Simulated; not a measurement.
A first try at vertical spin-state energies of C2H6SiZn, SMILES C[CH]1[SiH2][Zn]1, using the program's Python interface.

`spin.py`:
```python
"""Vertical spin-state energies of C2H6SiZn."""

import dft as az
from ase import Atoms

BASIS = "def2-SVP"
XC = "B3LYP"


def main() -> None:
    atoms = Atoms(["C", "C", "Si", "Zn", "H", "H", "H", "H", "H", "H"], positions=[
        (-0.7725, 0.8851, -0.1068),
        (-0.3923, -0.5233, -0.2703),
        (1.3033, -0.785, 0.3983),
        (0.0627, -2.0112, -1.4248),
        (-0.8415, 1.2118, 0.9363),
        (-0.1243, 1.6124, -0.6706),
        (-1.8117, 1.0564, -0.5398),
        (-1.0626, -1.1693, 0.2546),
        (1.4106, -0.2564, 1.8306),
        (2.3115, -0.0717, -0.4046),
    ])
    mol = az.Crystal.molecule_from_ase(atoms)

    job = mol.basis(gaussian=BASIS).functional(XC)
    found = {}
    for unpaired in [0, 2]:
        summary = job.spin("collinear", total=unpaired).run().report
        s = unpaired / 2
        found[unpaired] = summary["free_energy_ev"]
        print(f"2S+1 = {unpaired + 1}: E = {found[unpaired]:.5f} eV, <S^2> = {abs(summary['mean_field']['state']['spin_squared']):.3f} (pure state {s * (s + 1):.2f})")
    lowest = min(found, key=found.get)
    for unpaired, e in found.items():
        print(f"multiplicity {unpaired + 1}: {(e - found[lowest]):.3f} eV above the lowest")


if __name__ == "__main__":
    main()
```

```console
$ python spin.py
Traceback (most recent call last):
  File "spin.py", line 38, in <module>
    main()
    ~~~~^^
  File "spin.py", line 25, in main
    job = mol.basis(gaussian=BASIS).functional(XC)
          ^^^^^^^^^
AttributeError: 'Crystal' object has no attribute 'basis'
$ echo $?
1
```

What is wrong, and how is it mended?

The fault: settings are called on the crystal, without .calculation(). The correction:

```diff
--- before
+++ after
@@ -24,3 +24,3 @@
 
-    job = mol.basis(gaussian=BASIS).functional(XC)
+    job = mol.calculation().basis(gaussian=BASIS).functional(XC)
     found = {}
```

The mended script runs so:

`python spin.py` gives:
```text
2S+1 = 1: E = -58457.04467 eV, <S^2> = 0.438 (pure state 0.00)
2S+1 = 3: E = -58456.62058 eV, <S^2> = 2.005 (pure state 2.00)
multiplicity 1: 0.000 eV above the lowest
multiplicity 3: 0.424 eV above the lowest
```

What to keep in mind:
- Total energies depend on the basis set; only differences at equal settings carry meaning.
- The geometry is a force-field or estimated start, not a minimum of this method, and the basis set is short of its limit. All parts are taken at fixed geometry, without zero-point energy.
- The expectation value of S² is noticeably off S(S+1) in at least one run, so that state is spin-contaminated.
- b3lyp holds the VWN-RPA fit, as in Gaussian; the form of ORCA and Turbomole is b3lyp5.
- Finished in 29 s on 1 thread of Arm Neoverse V1, with other jobs on the host, peak memory 0.42 GiB.
